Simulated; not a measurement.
# SnSe2 (1T monolayer type, one sheet): from bands to localised orbitals

Where do the localised orbitals of SnSe2 (1T monolayer type, one sheet) sit, how far are they spread, and how do the settings change that? The runs, in order: PBE, anion s p, 6×6×1; PBE, anion s p, 12×12×1; PBE, anion p, 6×6×1; PBE, all s p, disentangled, 6×6×1; PBE, cation s and anion p, disentangled, 6×6×1; r2SCAN, anion s p, 6×6×1; r2SCAN, all s p, disentangled, 6×6×1; r2SCAN, anion p, 6×6×1; PBE with spin-orbit coupling, anion s p, 6×6×1 (level, trial orbitals, Wannier mesh).

Computed with an electronic-structure code (plane waves, PAW, unless a step's input says otherwise).

4 further runs of the same task are left out: 4 that didn't finish.

**1. The system as given**

Symmetry: P-3m1, No. 164, trigonal system. Conventional cell: a = 3.835 Å, b = 3.835 Å, c = 30.065 Å, α = 90.00°, β = 90.00°, γ = 120.00°. Around Sn (site symmetry -3m) lie 6 Se at 2.72 Å. Around Se (site symmetry 3m) lie 3 Sn at 2.72 Å.

Coordinates:

```cif
data_structure
_symmetry_space_group_name_H-M 'P-3m1'
_symmetry_Int_Tables_number 164
_cell_length_a 3.8352
_cell_length_b 3.8352
_cell_length_c 30.0650
_cell_angle_alpha 90.000
_cell_angle_beta 90.000
_cell_angle_gamma 120.000
_cell_volume 382.97
loop_
_atom_site_label
_atom_site_type_symbol
_atom_site_symmetry_multiplicity
_atom_site_Wyckoff_symbol
_atom_site_fract_x
_atom_site_fract_y
_atom_site_fract_z
_atom_site_occupancy
Sn1 Sn 1 a 0.00000 0.00000 0.00000 1
Se1 Se 2 d 0.33333 0.66667 0.05234 1
```

The cell was relaxed beforehand with r2SCAN; those runs aren't shown. The cell holds one sheet and vacuum, and is periodic in the plane alone; ε, where given, is a mean over the whole height of the cell, so ε₂ and ε₁ − 1 scale inversely with that height and aren't the sheet's own values. Spin-orbit coupling, which matters for Sn, is in the runs so named alone.

**2. PBE, anion s p, 6×6×1**

File input.yaml:

```yaml
crystal:
  lattice:
    - [3.8351924916, 0.0, 0.0]
    - [-1.9175962458, 3.3213741261, 0.0]
    - [0.0, 0.0, 30.0650267632]
  atoms:
    - { symbol: Sn, position: [0.0, 0.0, 0.2993511388] }
    - { symbol: Se, position: [0.3333333333, 0.6666666667, 0.3516920296] }
    - { symbol: Se, position: [0.6666666667, 0.3333333333, 0.247010248] }
  periodic: [true, true, false]
kpoints:
  mp_grid: { grid: [6, 6, 1] }
  band_path:
    path:
      - [0, 0, 0]
      - [0.5, 0, 0]
      - [0.3333333333333, 0.3333333333333, 0]
      - [0, 0, 0]
    npoints: 10
hamiltonian:
  xc: pbe
scf:
  occupations: { method: fixed }
  n_extra_bands: 6
output:
  forces: false
  stress: false
  eigenvalues: true
  wannier:
    kmesh: [6, 6, 1]
    projections: [{ species: Se, l: s, shell: 4 }, { species: Se, l: p, shell: 4 }]
    minimise: true
    write_hr: true
    conv_tol: 1.0e-08
    max_iter: 3000
```

Run with:

```bash
$ dft run input.yaml --threads 4 --pin off --max-ram 5529MiB --backend cpu --events-out ev --progress --plain --runs-dir out
```

Output:

```text
Warning: RAYON_NUM_THREADS=4 ignored (pool sized by the plan → 4); use --threads N
scf.n_extra_bands = 6 over 23 filled bands (N_el = 46.0): the run solves 29 bands
Engine: dft, aarch64-unknown-linux-gnu
Pseudopotentials: kind: paw
Pseudopotential: Sn, paw, valence charge 14, recommended cutoff 420 eV (normal), Sn.paw
Pseudopotential: Se, paw, valence charge 16, recommended cutoff 420 eV (normal), Se.paw
Functional definition: PBE
  parameter kappa = 0.804
  parameter beta = 0.06672455060314922
  exchange = pbe_x(kappa = kappa, mu = beta*pi^2/3)
  correlation = pbe_c(beta = beta)
Crystal: 3 atoms, lattice volume = 382.972 Å³
Basis set: ecut = 420 eV, 7493 PW (Γ)
Bands: 29, of which v1, the nominal top of the filled ones, is band 23 counted from 1 (22 counted from 0)
Symmetry: 12 space group operations
Space group: P-3m1 (ITA 164), of the structure as read, at distance tolerance 7.3e-5 Å
k-points: 7 of 36
Non-local potential: Sn, projectors of the file, l = 0: 2, l = 1: 2, l = 2: 2, l = 3: 2
Non-local potential: Se, projectors of the file, l = 0: 2, l = 1: 2, l = 2: 3, l = 3: 1
PAW form: soft (Blöchl's): semilocal exchange-correlation on the pseudo side does not see the compensation charge
PAW one-centre angular grid: Sn, 590 points (default); XC on 64 Gauss nodes
PAW one-centre angular grid: Se, 590 points (default); XC on 64 Gauss nodes
Initial density: superposition of atomic densities (neutral atoms: chi_scale 0, normalization atom), corrected by the library's trained network
Initial wavefunctions: pseudopotential atomic-orbital guess
Functional: x = pbe(κ = 0.804, μ = 0.2195149727645171), c = pbe(β = 0.06672455060314922)
SCF iter   1: F=—  HF=-16963.361649 eV  |F-HF|=—  |Δ(HF+E_count)|=         —  Δρ=6.61e-4  dr2=3.83e-3  ethr=1.77e-3  ⟨swp⟩=7.6  Hψ=864  notcnv=0  defer=27
preconditioner: auto → Resta (q_TF=auto, 1.916 Å⁻¹)  ε∞=1.5  [insulator: Δε(μ)=0.852 eV  Ē_g=10.308 eV  n_scr=36 (ndim 8)  ℏωp=7.6 eV  f_vac=0.774  ε∞_Penn≈1.5  vacuum switching on, ρ_ref=7.7e-3 e/Å³]
SCF iter   2: F=—  HF=-16963.359418 eV  |F-HF|=—  |Δ(HF+E_count)|=   2.23e-3  Δρ=3.90e-4  dr2=9.59e-4  ethr=8.33e-6  ⟨swp⟩=5.6  Hψ=612  notcnv=0  defer=27
SCF iter   3: F=—  HF=-16963.359634 eV  |F-HF|=—  |Δ(HF+E_count)|=   2.16e-4  Δρ=2.10e-4  dr2=1.07e-4  ethr=2.09e-6  ⟨swp⟩=2.6  Hψ=253  notcnv=0  defer=27
SCF iter   4: F=—  HF=-16963.360082 eV  |F-HF|=—  |Δ(HF+E_count)|=   4.49e-4  Δρ=5.38e-5  dr2=8.25e-6  ethr=2.32e-7  ⟨swp⟩=3.3  Hψ=351  notcnv=0  defer=27
SCF iter   5: F=—  HF=-16963.360134 eV  |F-HF|=—  |Δ(HF+E_count)|=   5.17e-5  Δρ=1.19e-5  dr2=5.75e-7  ethr=1.79e-8  ⟨swp⟩=3.3  Hψ=352  notcnv=0  defer=27
SCF iter   6: F=-16963.360134 eV  HF=-16963.360134 eV  |F-HF|=8.25e-8  |Δ(HF+E_count)|=   6.04e-7  Δρ=2.38e-6  dr2=1.93e-8  ethr=2.17e-10  ⟨swp⟩=20.4  Hψ=1359  notcnv=0
SCF 1 converged in 6 iterations: F = -16963.360134 eV  dr2 = 1.93e-8
NSCF: frozen V_eff on 31 k-points
NSCF: frozen V_eff on 10 k-points
the Wannier pass solved 10 of the 36 points of its mesh, and has the states at the others by symmetry: states obtained by the crystal's operations at points that were solved too leave a residual of 3.56e-13 eV (read by the count's bands and the next), within 6.67e-6 eV
SCF converged after 6 iterations
Free energy (F): -16963.360134 eV
Harris-Foulkes:  -16963.360134 eV  (|F-HF|=8.25e-8)
Internal energy: -16963.360134 eV  (E = F + TS)
E sigma→0 (E₀):  -16963.360134 eV
Fermi energy:    -6.039027 eV
--- Per-component energies (eV) ---
  E_band       = -1500.087200
  E_kinetic    = 424.393229
  E_local      = -94565.547012  (includes V_loc(G=0)·N_el)
  E_nonlocal   = -1222.456175
  E_hartree    = 47039.658357
  E_xc         = -589.361061
  E_vxc        = -290.673125  (∫ρ·V_xc dr)
  E_paw        = -7963.908275  (= ΣΔE_a)
  E_vpaw       = 74.874649  (= ΣTr[D̂ρ^β])
  E_aug_tail   = -0.001215  (compensation charges beyond the density's cutoff)
  E_ewald      = 39913.862019
  E_smearing   = -0.000000  (= −TS)
  E_closure    = -0.000000  (closes the sum)
  Σ components = -16963.360134   (vs F -16963.360134, Δ=0.00e0)
--- Band table (eV; the first three rows and the last of 7) ---
  k-point 0: bands = ["-52.6721", "-52.6721", "-52.6721", "-52.6721", "-52.6407", "-52.6407", "-52.6404", "-52.6404", "-52.6287", "-52.6286", "-27.1598", "-27.1598", "-27.1243", "-27.1133", "-27.1133", "-19.5451", "-18.1783", "-11.5643", "-7.0846", "-6.5220", "-6.5220", "-6.1224", "-6.1224", "-4.4102", "-2.9432", "-1.4017 (-1.4017°)", "-1.4017 (-1.4017°)", "-0.4008", "-0.3733"]
  k-point 1: bands = ["-52.6721", "-52.6721", "-52.6719", "-52.6719", "-52.6407", "-52.6407", "-52.6405", "-52.6404", "-52.6286", "-52.6285", "-27.1706", "-27.1508", "-27.1209", "-27.1158", "-27.1122", "-19.2845", "-18.0042", "-11.6775", "-8.2149", "-7.2531", "-7.1946", "-6.9245", "-6.0390", "-3.7441", "-2.1548", "-1.0658 (-1.0658°)", "-0.8380 (-0.8380°)", "-0.1502", "0.1991"]
  k-point 2: bands = ["-52.6721", "-52.6720", "-52.6717", "-52.6717", "-52.6408", "-52.6407", "-52.6406", "-52.6404", "-52.6284", "-52.6284", "-27.1961", "-27.1399", "-27.1311", "-27.1029", "-27.0999", "-18.5996", "-17.6695", "-12.3989", "-9.8100", "-8.2419", "-7.9786", "-6.7116", "-6.2338", "-4.6728", "-1.8040", "-0.5574", "-0.2373 (-0.2373°)", "0.3750", "0.9153"]
  k-point 6: bands = ["-52.6718", "-52.6717", "-52.6717", "-52.6717", "-52.6409", "-52.6407", "-52.6407", "-52.6404", "-52.6283", "-52.6283", "-27.1744", "-27.1744", "-27.1134", "-27.1134", "-27.0947", "-17.6499", "-17.6499", "-13.1474", "-9.6665", "-9.6665", "-9.2799", "-6.8312", "-6.8312", "-4.1028", "-0.6435", "-0.6435", "0.6650", "2.0494", "2.6797"]
  ° read free of the cell's end (the report's vacuum.weakly_bound_levels)
Wannier search: line search 1 of at most 3000: gauge-dependent spread (as the search counts it) 4.5189488 Å², largest recent change 1.1e0 Å² and fall left 1.2e-1 Å² against conv_tol 1.0e-8 Å², 0 stops escaped
```

It took 9.3 s on 4 threads of Arm Neoverse N1, shared host; peak memory 0.68 GiB.

wannier.win names the bands that the functions span: 16-23 (counted from 1; 23 are filled).

The head of wannier.spreads.toml:

```toml
omega_i_ang2 = 13.45179076242465
omega_d_ang2 = 0.024356592557893117
omega_od_ang2 = 1.5637311327121537
omega_total_ang2 = 15.039878487694697
least_projectability = 0.5779732893480978
b_vectors_match_mmn = true
n_iter = 30
converged = true
rejected_fitted_steps = 0
```

The functions (centres in Å, on-site energies from the top of the filled bands):

| n | x | y | z | spread (Å²) | on-site (eV) | nearest atoms | distance (Å) |
| --- | --- | --- | --- | --- | --- | --- | --- |
| 1 | 0.000 | 2.214 | 10.967 | 1.656 | -5.584 | Se2 | 0.39 |
| 2 | 1.918 | 1.107 | 7.033 | 1.656 | -5.584 | Se3 | 0.39 |
| 3 | -0.640 | 2.584 | 10.074 | 1.955 | -4.741 | Se2 | 0.89 |
| 4 | 0.640 | 2.584 | 10.074 | 1.955 | -4.741 | Se2 | 0.89 |
| 5 | 0.000 | 1.475 | 10.074 | 1.955 | -4.741 | Se2 | 0.89 |
| 6 | 2.558 | 0.737 | 7.926 | 1.955 | -4.741 | Se3 | 0.89 |
| 7 | 1.277 | 0.737 | 7.926 | 1.955 | -4.741 | Se3 | 0.89 |
| 8 | 1.918 | 1.847 | 7.926 | 1.955 | -4.741 | Se3 | 0.89 |

The largest hoppings ⟨m, 0|H|n, R⟩, one of each Hermitian pair (signs follow the phases of the functions):

| m | n | R | distance (Å) | t (eV) |
| --- | --- | --- | --- | --- |
| 1 | 4 | 0 0 0 | 1.16 | -2.649 |
| 2 | 6 | 0 0 0 | 1.16 | -2.649 |
| 1 | 3 | 0 0 0 | 1.16 | 2.649 |
| 2 | 8 | 0 0 0 | 1.16 | -2.649 |
| 1 | 5 | 0 0 0 | 1.16 | 2.649 |
| 2 | 7 | 0 0 0 | 1.16 | 2.649 |
| 3 | 4 | 0 0 0 | 1.28 | 1.960 |
| 6 | 8 | 0 0 0 | 1.28 | -1.960 |
| 7 | 8 | 0 0 0 | 1.28 | 1.960 |
| 6 | 7 | 0 0 0 | 1.28 | 1.960 |
| 4 | 5 | 0 0 0 | 1.28 | 1.960 |
| 3 | 5 | 0 0 0 | 1.28 | -1.960 |
| 4 | 5 | 1 1 0 | 2.55 | 1.000 |
| 3 | 5 | 0 1 0 | 2.55 | -1.000 |

Interpolated bands at the corners of the path, eV from the top of the filled bands:

| point | e1 | e2 | e3 | e4 | e5 | e6 | e7 | e8 |
| --- | --- | --- | --- | --- | --- | --- | --- | --- |
| Γ | -13.51 | -12.15 | -5.53 | -1.05 | -0.49 | -0.49 | -0.09 | -0.09 |
| M | -12.00 | -11.59 | -6.99 | -4.37 | -2.26 | -2.25 | -0.67 | -0.32 |
| K | -11.62 | -11.62 | -7.12 | -3.63 | -3.63 | -3.25 | -0.80 | -0.80 |
| Γ | -13.51 | -12.15 | -5.53 | -1.05 | -0.49 | -0.49 | -0.09 | -0.09 |

Along the path each interpolated band stays within 0.01, 0.00, 0.02, 0.06, 0.05, 0.02, 0.05, 0.02 eV of the nearest computed level, from the lowest band up.

**3. PBE, anion s p, 12×12×1**

input.yaml, as its differences from that of step 2:

```diff
@@ -29,3 +29,3 @@
   wannier:
-    kmesh: [6, 6, 1]
+    kmesh: [12, 12, 1]
     projections: [{ species: Se, l: s, shell: 4 }, { species: Se, l: p, shell: 4 }]
```

Run with:

```bash
$ dft run input.yaml --threads 4 --pin off --max-ram 5529MiB --backend cpu --events-out ev --progress --plain --runs-dir out
```

Output (excerpt; [...] marks lines left out):

```text
Warning: RAYON_NUM_THREADS=4 ignored (pool sized by the plan → 4); use --threads N
scf.n_extra_bands = 6 over 23 filled bands (N_el = 46.0): the run solves 29 bands
[...]
[... 4 set-up lines as earlier in the session ...]
[...]
Crystal: 3 atoms, lattice volume = 382.972 Å³
[...]
SCF converged after 6 iterations
Free energy (F): -16963.360134 eV
[...]
E sigma→0 (E₀):  -16963.360134 eV
Fermi energy:    -6.039027 eV
[...]
--- Band table (eV; the first three rows and the last of 7) ---
[...]
  ° read free of the cell's end (the report's vacuum.weakly_bound_levels)
Wannier search: line search 1 of at most 3000: gauge-dependent spread (as the search counts it) 4.6743651 Å², largest recent change 1.3e0 Å² and fall left 4.9e-2 Å² against conv_tol 1.0e-8 Å², 0 stops escaped
```

Run time: 15 s. Hardware: 4 threads of Arm Neoverse N1, shared host; peak memory 0.84 GiB.

wannier.win names the bands that the functions span: 16-23 (counted from 1; 23 are filled).

The head of wannier.spreads.toml:

```toml
omega_i_ang2 = 14.441257283413734
omega_d_ang2 = 0.025496858756366193
omega_od_ang2 = 1.4654771557741617
omega_total_ang2 = 15.932231297944261
least_projectability = 0.5756541079337574
b_vectors_match_mmn = true
n_iter = 26
converged = true
rejected_fitted_steps = 0
```

The functions (centres in Å, on-site energies from the top of the filled bands):

| n | x | y | z | spread (Å²) | on-site (eV) | nearest atoms | distance (Å) |
| --- | --- | --- | --- | --- | --- | --- | --- |
| 1 | 0.000 | 2.214 | 10.966 | 1.692 | -5.574 | Se2 | 0.39 |
| 2 | 1.918 | 1.107 | 7.034 | 1.692 | -5.574 | Se3 | 0.39 |
| 3 | 0.640 | 2.584 | 10.073 | 2.091 | -4.745 | Se2 | 0.89 |
| 4 | -0.640 | 2.584 | 10.073 | 2.091 | -4.745 | Se2 | 0.89 |
| 5 | 0.000 | 1.475 | 10.073 | 2.091 | -4.745 | Se2 | 0.89 |
| 6 | 1.277 | 0.737 | 7.927 | 2.091 | -4.745 | Se3 | 0.89 |
| 7 | 2.558 | 0.737 | 7.927 | 2.091 | -4.745 | Se3 | 0.89 |
| 8 | 1.918 | 1.847 | 7.927 | 2.091 | -4.745 | Se3 | 0.89 |

Along the path each interpolated band stays within 0.00, 0.00, 0.00, 0.00, 0.00, 0.00, 0.00, 0.00 eV of the nearest computed level, from the lowest band up.

(Continued in part 2 of 4.)
